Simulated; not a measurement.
# Be2Zn3Te5: from a guess to a relaxed structure, part 2 of 4

Where does this trial cell of Be2Zn3Te5 go when cell and atoms are let free?

DFT PBE, scalar-relativistic, plane waves, PAW. The steps go on from the part before.

## Step 3: Coarse relaxation

The input, input.yaml:

```yaml
crystal:
  lattice:
    - [-2.01470152, 2.01470152, 14.24609105]
    - [2.01470152, -2.01470152, 14.24609105]
    - [2.01470152, 2.01470152, -14.24609105]
  atoms:
    - { symbol: Be, position: [0.9, 0.9, 0.0] }
    - { symbol: Be, position: [0.1, 0.1, 0.0] }
    - { symbol: Zn, position: [0.5, 0.5, 0.0] }
    - { symbol: Zn, position: [0.7, 0.7, 0.0] }
    - { symbol: Zn, position: [0.3, 0.3, 0.0] }
    - { symbol: Te, position: [0.0, 0.0, 0.0] }
    - { symbol: Te, position: [0.6, 0.6, 0.0] }
    - { symbol: Te, position: [0.2, 0.2, 0.0] }
    - { symbol: Te, position: [0.8, 0.8, 0.0] }
    - { symbol: Te, position: [0.4, 0.4, 0.0] }
basis:
  ecutwfc: 420
kpoints:
  mp_grid: { grid: [6, 6, 6] }
hamiltonian:
  xc: pbe
scf:
  occupations: { method: gaussian, width: 0.1 }
  lower_state_search: "off"
output:
  forces: true
  stress: true
  eigenvalues: true
relax:
  adjacent_minimum: "off"
  f_tol: 0.04
  max_steps: 70
  cell: { stress_tol: 0.4 }
```

Launch:

```console
$ dft run input.yaml --threads 4 --pin off --max-ram 8192MiB --backend cpu --events-out ev --progress --plain --runs-dir out
```

What it wrote:

```text
Warning: RAYON_NUM_THREADS=4 ignored (pool sized by the plan → 4); use --threads N
basis.fft_grid_basis auto: the FFT boxes are laid along the combinations [[1, 0, 1], [0, 1, 1], [0, 0, 1]] of the cell's own vectors, 4.029, 4.029 and 14.528 Å long. The dense box has 27×27×100 points. Along the cell's own vectors, as sized, it would have 100×100×100, 13.72 times as many. Of the 16 symmetry operations that the crystal satisfies within crystal.symmetry.tolerance (time reversal apart; of a slab, those that keep its plane) the dense box along the cell's own vectors carries 16, and the one as laid loses 12 of those. basis.fft_grid_basis: typed keeps the cell's own vectors: state it where this run's energies or levels are differenced outside the engine with another run's, or held beside a run that keeps those vectors.
Engine: dft, aarch64-unknown-linux-gnu
Pseudopotentials: kind: paw
Pseudopotential: Be, paw, valence charge 2, recommended cutoff 420 eV (normal), Be.paw
Pseudopotential: Zn, paw, valence charge 12, recommended cutoff 420 eV (normal), Zn.paw
Pseudopotential: Te, paw, valence charge 16, recommended cutoff 420 eV (normal), Te.paw
Functional definition: PBE
  parameter kappa = 0.804
  parameter beta = 0.06672455060314922
  exchange = pbe_x(kappa = kappa, mu = beta*pi^2/3)
  correlation = pbe_c(beta = beta)
Crystal: 10 atoms, lattice volume = 231.301 Å³
Basis set: ecut = 420 eV, 4515 PW (Γ), FFT grids on a1+a3, a2+a3, a3, exchange–correlation on 54×54×200 points (8 copies of the dense FFT grid, shifted against one another)
Bands: 72, of which v1, the nominal top of the filled ones, is band 60 counted from 1 (59 counted from 0)
Symmetry: 16 space group operations
Space group: I4/mmm (ITA 139), of the structure as read, at distance tolerance 6.1e-5 Å
k-points: 30 of 216
Non-local potential: Be, projectors of the file, l = 0: 2, l = 1: 2, l = 2: 1
Non-local potential: Zn, projectors of the file, l = 0: 2, l = 1: 2, l = 2: 3, l = 3: 1
Non-local potential: Te, projectors of the file, l = 0: 2, l = 1: 2, l = 2: 2, l = 3: 2
PAW form: soft (Blöchl's): semilocal exchange-correlation on the pseudo side does not see the compensation charge
PAW one-centre angular grid: Be, 110 points (default); XC on 64 Gauss nodes
PAW one-centre angular grid: Zn, 590 points (default); XC on 64 Gauss nodes
PAW one-centre angular grid: Te, 590 points (default); XC on 64 Gauss nodes
Initial density: superposition of atomic densities (neutral atoms: chi_scale 0, normalization atom), corrected by the library's trained network
Initial wavefunctions: pseudopotential atomic-orbital guess
Functional: x = pbe(κ = 0.804, μ = 0.2195149727645171), c = pbe(β = 0.06672455060314922)
SCF iter   1: F=—  HF=-45042.299058 eV  |F-HF|=—  |Δ(HF+E_count)|=         —  Δρ=3.01e-3  dr2=4.67e-2  ethr=1.77e-3  ⟨swp⟩=9.3  Hψ=9776  notcnv=0  defer=17
preconditioner: auto → Kerker (q_TF=auto, 2.446 Å⁻¹)  [metal: Δε(μ)=0.010 eV  Ē_g=9.123 eV  σ=0.100 eV  W_gap=0.06  n_scr=62 (ndim 8)  ℏωp=20.4 eV  f_vac=0.000  D(μ)=6.48/eV (n_scr^D=54)]
SCF iter   2: F=—  HF=-45042.292134 eV  |F-HF|=—  |Δ(HF+E_count)|=   6.92e-3  Δρ=1.77e-3  dr2=2.09e-2  ethr=3.89e-5  ⟨swp⟩=1.8  Hψ=2734  notcnv=0  defer=22
SCF iter   3: F=—  HF=-45042.288966 eV  |F-HF|=—  |Δ(HF+E_count)|=   3.17e-3  Δρ=6.20e-4  dr2=9.64e-4  ethr=1.74e-5  ⟨swp⟩=2.0  Hψ=3050  notcnv=0  defer=22
SCF iter   4: F=—  HF=-45042.288572 eV  |F-HF|=—  |Δ(HF+E_count)|=   3.94e-4  Δρ=3.38e-4  dr2=2.50e-4  ethr=8.04e-7  ⟨swp⟩=2.0  Hψ=3523  notcnv=0  defer=22
SCF iter   5: F=—  HF=-45042.288530 eV  |F-HF|=—  |Δ(HF+E_count)|=   4.19e-5  Δρ=1.41e-4  dr2=1.12e-4  ethr=2.08e-7  ⟨swp⟩=2.0  Hψ=2889  notcnv=0  defer=22
SCF iter   6: F=—  HF=-45042.288539 eV  |F-HF|=—  |Δ(HF+E_count)|=   9.29e-6  Δρ=6.45e-5  dr2=2.89e-5  ethr=9.33e-8  ⟨swp⟩=2.2  Hψ=2583  notcnv=0  defer=22
SCF iter   7: F=—  HF=-45042.288511 eV  |F-HF|=—  |Δ(HF+E_count)|=   2.83e-5  Δρ=1.87e-5  dr2=1.27e-6  ethr=2.41e-8  ⟨swp⟩=2.1  Hψ=2950  notcnv=0  defer=22
SCF iter   8: F=—  HF=-45042.288511 eV  |F-HF|=—  |Δ(HF+E_count)|=   3.78e-7  Δρ=1.85e-5  dr2=7.77e-7  ethr=1.06e-9  ⟨swp⟩=2.0  Hψ=3042  notcnv=0  defer=22
SCF iter   9: F=—  HF=-45042.288511 eV  |F-HF|=—  |Δ(HF+E_count)|=   2.41e-7  Δρ=3.71e-6  dr2=1.01e-7  ethr=6.48e-10  ⟨swp⟩=2.0  Hψ=2819  notcnv=0  defer=22
SCF iter  10: F=-45042.288511 eV  HF=-45042.288511 eV  |F-HF|=4.95e-9  |Δ(HF+E_count)|=   9.63e-9  Δρ=1.39e-6  dr2=1.12e-8  ethr=8.33e-11  ⟨swp⟩=10.7  Hψ=9326  notcnv=0
SCF 1 converged in 10 iterations: F = -45042.288511 eV  dr2 = 1.12e-8
relax step   1: F+E_penalty+E_count = -45042.28851114 eV  Δ(F+E_penalty+E_count) = +0.000e0 eV  max|allowed force component| = 6.333e-1 eV/Å  Δτ_max = 0.0000 Å  P = -2.060 GPa  Ω = 231.301 Å³  (10 SCF iters, dr2 threshold 1.00e-7 eV, accepted)
Crystal: 10 atoms, lattice volume = 217.457 Å³
Basis set: ecut = 420 eV, 4251 PW (Γ), FFT grids on a1+a3, a2+a3, a3, exchange–correlation on 54×54×200 points (8 copies of the dense FFT grid, shifted against one another)
Initial density: handed on by an earlier stage of this run
Initial wavefunctions: those handed on with the density
iter 1 solved again at ethr=1.30e-4 eV; its pass at ethr=3.10e-3 eV (dr2=1.56e-1 eV) is discarded
SCF iter   1: F=—  HF=-45042.464800 eV  |F-HF|=—  |Δ(HF+E_count)|=         —  Δρ=5.75e-3  dr2=1.62e-1  ethr=1.30e-4  ⟨swp⟩=2.1  Hψ=10587  notcnv=0
preconditioner: auto → Kerker (q_TF=auto, 2.471 Å⁻¹)  [metal: Δε(μ)=0.005 eV  Ē_g=9.381 eV  σ=0.100 eV  W_gap=0.03  n_scr=62 (ndim 8)  ℏωp=21.1 eV  f_vac=0.000  D(μ)=5.62/eV (n_scr^D=32)]
SCF iter   2: F=—  HF=-45042.446093 eV  |F-HF|=—  |Δ(HF+E_count)|=   1.87e-2  Δρ=3.48e-3  dr2=5.62e-2  ethr=1.30e-4  ⟨swp⟩=1.0  Hψ=2160  notcnv=0
SCF iter   3: F=—  HF=-45042.440244 eV  |F-HF|=—  |Δ(HF+E_count)|=   5.85e-3  Δρ=1.81e-3  dr2=1.01e-2  ethr=4.69e-5  ⟨swp⟩=2.0  Hψ=2980  notcnv=0
SCF iter   4: F=—  HF=-45042.437389 eV  |F-HF|=—  |Δ(HF+E_count)|=   2.85e-3  Δρ=5.31e-4  dr2=1.35e-3  ethr=8.46e-6  ⟨swp⟩=2.0  Hψ=3016  notcnv=0  defer=1
SCF iter   5: F=—  HF=-45042.437309 eV  |F-HF|=—  |Δ(HF+E_count)|=   8.00e-5  Δρ=1.66e-4  dr2=3.10e-4  ethr=1.13e-6  ⟨swp⟩=2.0  Hψ=2868  notcnv=0  defer=1
SCF iter   6: F=—  HF=-45042.437282 eV  |F-HF|=—  |Δ(HF+E_count)|=   2.74e-5  Δρ=8.74e-5  dr2=1.00e-4  ethr=2.58e-7  ⟨swp⟩=2.0  Hψ=2745  notcnv=0  defer=1
SCF iter   7: F=—  HF=-45042.437284 eV  |F-HF|=—  |Δ(HF+E_count)|=   2.59e-6  Δρ=9.94e-5  dr2=2.96e-5  ethr=8.36e-8  ⟨swp⟩=2.0  Hψ=2669  notcnv=0  defer=1
SCF iter   8: F=—  HF=-45042.437277 eV  |F-HF|=—  |Δ(HF+E_count)|=   7.66e-6  Δρ=2.96e-5  dr2=5.09e-6  ethr=2.46e-8  ⟨swp⟩=2.0  Hψ=2783  notcnv=0  defer=1
SCF iter   9: F=-45042.437276 eV  HF=-45042.437276 eV  |F-HF|=1.12e-7  |Δ(HF+E_count)|=   5.16e-7  Δρ=9.01e-6  dr2=4.09e-7  ethr=8.33e-10  ⟨swp⟩=8.5  Hψ=10185  notcnv=0
SCF 2 converged in 9 iterations: F = -45042.437276 eV  dr2 = 4.09e-7
relax step   2: F+E_penalty+E_count = -45042.43727615 eV  Δ(F+E_penalty+E_count) = -1.488e-1 eV  max|allowed force component| = 3.297e-1 eV/Å  Δτ_max = 0.1985 Å  P = +1.431 GPa  Ω = 217.457 Å³  energy of the carried Pulay correction = +3.985e-3 eV  (9 SCF iters, dr2 threshold 1.00e-6 eV, accepted)
Crystal: 10 atoms, lattice volume = 222.478 Å³
Basis set: ecut = 420 eV, 4355 PW (Γ), FFT grids on a1+a3, a2+a3, a3, exchange–correlation on 54×54×200 points (8 copies of the dense FFT grid, shifted against one another)
iter 1 solved again at ethr=9.47e-6 eV; its pass at ethr=3.10e-3 eV (dr2=1.14e-2 eV) is discarded
SCF iter   1: F=—  HF=-45042.476954 eV  |F-HF|=—  |Δ(HF+E_count)|=         —  Δρ=1.88e-3  dr2=1.15e-2  ethr=9.47e-6  ⟨swp⟩=2.1  Hψ=10464  notcnv=0
preconditioner: auto → Kerker (q_TF=auto, 2.462 Å⁻¹)  [metal: Δε(μ)=0.009 eV  Ē_g=9.304 eV  σ=0.100 eV  W_gap=0.05  n_scr=62 (ndim 8)  ℏωp=20.8 eV  f_vac=0.000  D(μ)=5.86/eV (n_scr^D=32)]
SCF iter   2: F=—  HF=-45042.475325 eV  |F-HF|=—  |Δ(HF+E_count)|=   1.63e-3  Δρ=1.12e-3  dr2=4.31e-3  ethr=9.47e-6  ⟨swp⟩=1.0  Hψ=2160  notcnv=0
SCF iter   3: F=—  HF=-45042.474687 eV  |F-HF|=—  |Δ(HF+E_count)|=   6.38e-4  Δρ=2.39e-4  dr2=2.64e-4  ethr=3.59e-6  ⟨swp⟩=2.0  Hψ=2505  notcnv=0
SCF iter   4: F=—  HF=-45042.474668 eV  |F-HF|=—  |Δ(HF+E_count)|=   1.93e-5  Δρ=2.10e-4  dr2=7.11e-5  ethr=2.20e-7  ⟨swp⟩=2.0  Hψ=3030  notcnv=0
SCF iter   5: F=—  HF=-45042.474637 eV  |F-HF|=—  |Δ(HF+E_count)|=   3.03e-5  Δρ=5.44e-5  dr2=2.06e-5  ethr=5.92e-8  ⟨swp⟩=2.0  Hψ=3046  notcnv=0
SCF iter   6: F=—  HF=-45042.474638 eV  |F-HF|=—  |Δ(HF+E_count)|=   6.56e-7  Δρ=2.13e-5  dr2=6.35e-6  ethr=1.72e-8  ⟨swp⟩=2.0  Hψ=2531  notcnv=0
SCF iter   7: F=—  HF=-45042.474638 eV  |F-HF|=—  |Δ(HF+E_count)|=   2.04e-7  Δρ=1.46e-5  dr2=1.00e-6  ethr=5.29e-9  ⟨swp⟩=2.0  Hψ=3007  notcnv=0
SCF iter   8: F=-45042.474638 eV  HF=-45042.474638 eV  |F-HF|=4.45e-7  |Δ(HF+E_count)|=   4.84e-8  Δρ=1.07e-5  dr2=2.90e-7  ethr=8.33e-10  ⟨swp⟩=7.5  Hψ=8053  notcnv=0
SCF 3 converged in 8 iterations: F = -45042.474638 eV  dr2 = 2.90e-7
relax step   3: F+E_penalty+E_count = -45042.47463766 eV  Δ(F+E_penalty+E_count) = -3.736e-2 eV  max|allowed force component| = 1.220e-1 eV/Å  Δτ_max = 0.0404 Å  P = -0.018 GPa  Ω = 222.478 Å³  energy of the carried Pulay correction = +2.511e-3 eV  (8 SCF iters, dr2 threshold 1.00e-6 eV, accepted)
[... 13 lines left out ...]
relax step   4: F+E_penalty+E_count = -45042.48513331 eV  Δ(F+E_penalty+E_count) = -1.050e-2 eV  max|allowed force component| = 6.068e-2 eV/Å  Δτ_max = 0.0290 Å  P = -0.066 GPa  Ω = 222.831 Å³  energy of the carried Pulay correction = +2.409e-3 eV  (8 SCF iters, dr2 threshold 9.31e-7 eV, accepted)
[... 12 lines left out ...]
relax step   5: F+E_penalty+E_count = -45042.48729415 eV  Δ(F+E_penalty+E_count) = -2.161e-3 eV  max|allowed force component| = 1.539e-3 eV/Å  Δτ_max = 0.0213 Å  P = +0.023 GPa  Ω = 222.707 Å³  energy of the carried Pulay correction = +2.445e-3 eV  (8 SCF iters, dr2 threshold 2.30e-7 eV, accepted)
Initial wavefunctions: pseudopotential atomic-orbital guess (no wavefunctions were taken with the density)
iter 1 solved again at ethr=2.04e-6 eV; its pass at ethr=3.10e-3 eV (dr2=2.45e-3 eV) is discarded
SCF iter   1: F=—  HF=-45042.484870 eV  |F-HF|=—  |Δ(HF+E_count)|=         —  Δρ=4.47e-5  dr2=1.04e-6  ethr=2.04e-6  ⟨swp⟩=3.0  Hψ=14088  notcnv=0
eigensolver tolerance schedule: the retry pair's looser diagonalisation over-reported the residual by 2360.82 of it (diagonalisation noise at an unbounded share of the residual, at the tolerance the schedule requests for it); recorded, not acted on — ethr = c·dr2/N_el stays at c = 1.0e-1
preconditioner: auto → Kerker (q_TF=auto, 2.461 Å⁻¹)  [metal: Δε(μ)=0.010 eV  Ē_g=9.298 eV  σ=0.100 eV  W_gap=0.06  n_scr=62 (ndim 8)  ℏωp=20.8 eV  f_vac=0.000  D(μ)=5.02/eV (n_scr^D=32)]
SCF iter   2: F=—  HF=-45042.484876 eV  |F-HF|=—  |Δ(HF+E_count)|=   6.79e-6  Δρ=6.79e-5  dr2=5.16e-6  ethr=8.65e-10  ⟨swp⟩=2.9  Hψ=4571  notcnv=0
SCF iter   3: F=—  HF=-45042.484876 eV  |F-HF|=—  |Δ(HF+E_count)|=   6.27e-8  Δρ=1.54e-5  dr2=2.58e-7  ethr=8.65e-10  ⟨swp⟩=2.0  Hψ=3079  notcnv=0
SCF iter   4: F=—  HF=-45042.484876 eV  |F-HF|=—  |Δ(HF+E_count)|=   3.63e-7  Δρ=2.98e-6  dr2=1.94e-8  ethr=2.15e-10  ⟨swp⟩=2.0  Hψ=3098  notcnv=0
SCF iter   5: F=-45042.484876 eV  HF=-45042.484876 eV  |F-HF|=1.19e-9  |Δ(HF+E_count)|=   3.49e-8  Δρ=1.71e-6  dr2=4.17e-9  ethr=5.33e-12  ⟨swp⟩=7.9  Hψ=9199  notcnv=0
SCF 6 converged in 5 iterations: F = -45042.484876 eV  dr2 = 4.17e-9
relax step   6: F+E_penalty+E_count = -45042.48487598 eV  Δ(F+E_penalty+E_count) = +2.418e-3 eV  max|allowed force component| = 1.545e-3 eV/Å  Δτ_max = 0.0000 Å  P = +0.022 GPa  Ω = 222.707 Å³  stress off target by 2.38e-2 GPa  SCF on the basis re-selected at this cell (its energy is not comparable with the rows above)  (5 SCF iters)
basis re-selected at this cell: Δ(F+E_penalty+E_count) = +2.418e-3 eV, ΔP = -0.001 GPa vs the last step (what re-selecting the basis moved, of the pressure what is left beyond the Pulay correction that the steps carried, after the strain that the cell walked since its last selection, with what the two solves' SCF thresholds leave and, on support functions, any second-order correction that the steps lacked; it is no measure of the basis error at this ecutwfc). This SCF's stress stands 2.38e-2 GPa from its target on what of the cell is left free (relax.cell.stress_tol is 4.00e-1 GPa) and its largest allowed force component is 1.55e-3 eV/Å (relax.f_tol is 4.00e-2 eV/Å): within both
SCF converged after 5 iterations
Free energy (F): -45042.484876 eV
Harris-Foulkes:  -45042.484876 eV  (|F-HF|=1.19e-9)
Internal energy: -45042.459795 eV  (E = F + TS)
E sigma→0 (E₀):  -45042.472336 eV
Entropy (-TS):   -0.025081 eV (-2.508 meV/atom)
Fermi energy:    9.429171 eV
--- Per-component energies (eV) ---
  E_band       = -1099.619653
  E_kinetic    = 1329.148047
  E_local      = -11430.858192  (includes V_loc(G=0)·N_el)
  E_nonlocal   = 298.777902
  E_hartree    = 6256.076978
  E_xc         = -1069.008822
  E_vxc        = -713.916013  (∫ρ·V_xc dr)
  E_paw        = -28914.950170  (= ΣΔE_a)
  E_vpaw       = -3094.926888  (= ΣTr[D̂ρ^β])
  E_aug_tail   = -0.001994  (compensation charges beyond the density's cutoff)
  E_ewald      = -11511.643544
  E_smearing   = -0.025081  (= −TS)
  E_closure    = -0.000000  (closes the sum)
  Σ components = -45042.484876   (vs F -45042.484876, Δ=0.00e0)
--- Forces (eV/Å), atoms counted from 1 ---
  atom   1  Be     0.00000000    -0.00000000     0.00103723
  atom   2  Be     0.00000000     0.00000000    -0.00103723
  atom   3  Zn    -0.00000000     0.00000000     0.00000000
  atom   4  Zn     0.00000000     0.00000000     0.00018442
  atom   5  Zn     0.00000000     0.00000000    -0.00018442
  atom   6  Te     0.00000000     0.00000000     0.00000000
  atom   7  Te    -0.00000000    -0.00000000     0.00106180
  atom   8  Te     0.00000000     0.00000000     0.00154546
  atom   9  Te     0.00000000    -0.00000000    -0.00154546
  atom  10  Te    -0.00000000    -0.00000000    -0.00106180
  max |Σ_I F_I| component: 1.08e-18 eV/Å
--- Stress (GPa, compression-positive) ---
        0.023818      -0.000000       0.000000
       -0.000000       0.023818      -0.000000
       -0.000000       0.000000       0.017107
  P = ⅓ Tr σ = 0.0216 GPa (0.216 kbar)
--- Band table (eV; the first three rows and the last of 30) ---
  k-point 0: bands = ["-27.2028", "-27.2025", "-27.2014", "-27.2011", "-27.1924", "-27.1922", "-27.1877", "-27.1877", "-27.1867", "-27.1867", "-27.1456", "-27.1417", "-27.1099", "-27.1099", "-27.1071", "-27.0057", "-27.0056", "-26.9943", "-26.9943", "-26.9943", "-26.9943", "-26.9878", "-26.9878", "-26.9864", "-26.9864", "-3.2103", "-2.7081", "-2.6854", "-1.5641", "-1.3048", "2.3319", "2.3772", "2.4062", "2.4334", "2.4665", "2.4724", "2.4765", "2.4765", "2.4924", "2.5101", "2.5172", "2.5172", "2.5582", "2.5582", "2.5623", "4.7409", "4.9968", "6.9529", "7.0376", "7.0376", "7.0611", "7.1632", "7.1632", "8.1048", "8.1048", "8.1420", "8.3906", "8.3906", "8.5647", "9.2198", "9.2198", "9.4223", "10.9463", "11.6218", "11.8717", "13.1933", "13.3430", "14.0364", "14.5643", "14.6649", "15.4544", "15.8781"]
  k-point 1: bands = ["-27.2032", "-27.2030", "-27.1996", "-27.1994", "-27.1917", "-27.1915", "-27.1880", "-27.1876", "-27.1872", "-27.1869", "-27.1461", "-27.1398", "-27.1101", "-27.1101", "-27.1064", "-27.0051", "-27.0049", "-26.9946", "-26.9946", "-26.9946", "-26.9945", "-26.9870", "-26.9870", "-26.9860", "-26.9860", "-2.8107", "-2.3545", "-2.3289", "-1.3901", "-1.1818", "2.2920", "2.3458", "2.3768", "2.3780", "2.3945", "2.4339", "2.4509", "2.4638", "2.4697", "2.4752", "2.4838", "2.5040", "2.5576", "2.5864", "2.5939", "4.5834", "4.7877", "5.2980", "5.7880", "6.1338", "6.2677", "6.3629", "6.6349", "7.2675", "7.4317", "7.5357", "8.4719", "8.5015", "9.4325", "9.7102", "10.9311", "11.0438", "12.3033", "12.4451", "12.8879", "13.0251", "13.6794", "13.7776", "14.2114", "14.6989", "14.8261", "15.0030"]
  k-point 2: bands = ["-27.2044", "-27.2044", "-27.1959", "-27.1959", "-27.1903", "-27.1902", "-27.1885", "-27.1883", "-27.1875", "-27.1873", "-27.1474", "-27.1362", "-27.1106", "-27.1106", "-27.1050", "-27.0038", "-27.0037", "-26.9950", "-26.9950", "-26.9950", "-26.9950", "-26.9883", "-26.9883", "-26.9826", "-26.9826", "-1.8407", "-1.5881", "-1.5745", "-1.1245", "-1.0690", "2.2970", "2.3574", "2.3663", "2.4163", "2.4291", "2.4341", "2.4626", "2.4659", "2.4751", "2.4791", "2.5036", "2.5308", "2.5723", "2.6224", "2.6904", "4.4255", "4.7229", "4.8022", "4.9033", "4.9341", "5.0280", "5.5896", "6.0544", "6.3582", "6.9841", "7.3416", "7.3538", "7.5473", "7.7236", "8.0452", "9.1810", "10.2761", "10.5854", "11.6645", "11.8897", "13.0325", "13.5039", "13.7041", "14.9578", "15.3865", "15.6096", "15.7010"]
  k-point 29: bands = ["-27.2028", "-27.2025", "-27.2014", "-27.2011", "-27.1924", "-27.1922", "-27.1877", "-27.1877", "-27.1867", "-27.1867", "-27.1456", "-27.1416", "-27.1099", "-27.1099", "-27.1071", "-27.0057", "-27.0056", "-26.9943", "-26.9943", "-26.9943", "-26.9943", "-26.9878", "-26.9878", "-26.9864", "-26.9864", "-3.0973", "-3.0487", "-2.3318", "-1.8158", "-1.1786", "2.2913", "2.3772", "2.4062", "2.4334", "2.4604", "2.4665", "2.4724", "2.4768", "2.4768", "2.4924", "2.5165", "2.5165", "2.5587", "2.5587", "2.7255", "4.2710", "5.7828", "6.0836", "6.9315", "6.9315", "7.4703", "7.4703", "7.6710", "7.6710", "7.7876", "8.2637", "8.2858", "8.8252", "8.8252", "9.0132", "9.0132", "9.6644", "9.9757", "11.9483", "12.5233", "13.1027", "13.6008", "13.9808", "14.1171", "14.5218", "15.5922", "15.7299"]
--- Relaxed structure (5 steps of the walk, 5 accepted, 1 SCFs on fresh bases) ---
  F+E_penalty+E_count = -45042.48487598 eV   max|allowed force component| = 1.545e-3 eV/Å   (the final SCF, on the basis selected at the relaxed cell)
  cell:  # Å, volume = 222.7067 Å³
    - [-1.9819182624308045, 1.9819182624308045, 14.174303859204791]
    - [1.9819182624308045, -1.9819182624308045, 14.174303859204791]
    - [1.9819182624308045, 1.9819182624308045, -14.174303859204791]
  atoms:
    - { symbol: Be, position: [0.9001932396037401, 0.9001932396037401, -1.2007367692898352e-34] }
    - { symbol: Be, position: [0.09980676039625998, 0.09980676039625998, -5.702620260977878e-35] }
    - { symbol: Zn, position: [0.5, 0.5, -2.3310757149228275e-34] }
    - { symbol: Zn, position: [0.7000657514119549, 0.7000657514119549, 4.073919157936872e-35] }
    - { symbol: Zn, position: [0.2999342485880451, 0.2999342485880451, 1.0469668451804905e-34] }
    - { symbol: Te, position: [-1.1567996416658915e-19, -1.156799641665892e-19, -9.497957432468481e-35] }
    - { symbol: Te, position: [0.5974771949007598, 0.5974771949007598, -1.0058168510368908e-34] }
    - { symbol: Te, position: [0.19288084154819637, 0.19288084154819637, 9.136845422417572e-35] }
    - { symbol: Te, position: [0.8071191584518036, 0.8071191584518036, -2.0615242239332192e-35] }
    - { symbol: Te, position: [0.40252280509924016, 0.40252280509924016, -8.613358743956714e-35] }
```

It took 54 s on 4 threads of Arm Neoverse V1, shared host; peak memory 0.92 GiB.

Relaxation path:

| step | E - E(step 1) (eV/cell) | largest force component (eV/Å) | pressure (GPa) | volume (Å³) |
| --- | --- | --- | --- | --- |
| 1 | 0.0000 | 0.6333 | -2.06 | 231.30 |
| 2 | -0.1488 | 0.3297 | 1.43 | 217.46 |
| 3 | -0.1861 | 0.1220 | -0.02 | 222.48 |
| 4 | -0.1966 | 0.0607 | -0.07 | 222.83 |
| 5 | -0.1988 | 0.0015 | 0.02 | 222.71 |
| 6 | -0.1964 | 0.0015 | 0.02 | 222.71 |

Step 1 is the start. Step 6 repeats the geometry before it on a plane-wave basis chosen anew for that cell, so its energy need not be comparable with the rows above.

Lengths and angles in the start's conventional setting:

|  | before | after | change |
| --- | --- | --- | --- |
| a (Å) | 4.029 | 3.964 | -1.6 % |
| b (Å) | 4.029 | 3.964 | -1.6 % |
| c (Å) | 28.492 | 28.349 | -0.5 % |
| volume (Å³/atom) | 23.13 | 22.27 | -3.7 % |
| shortest distance (Å) | 2.849 | 2.639 | -7.4 % |
| space group (0.01 Å) | I4/mmm | I4/mmm | same |

Forces and stress were held to the start's 16 operations: a distortion of lower symmetry was not tested.

(Continued in part 3 of 4.)
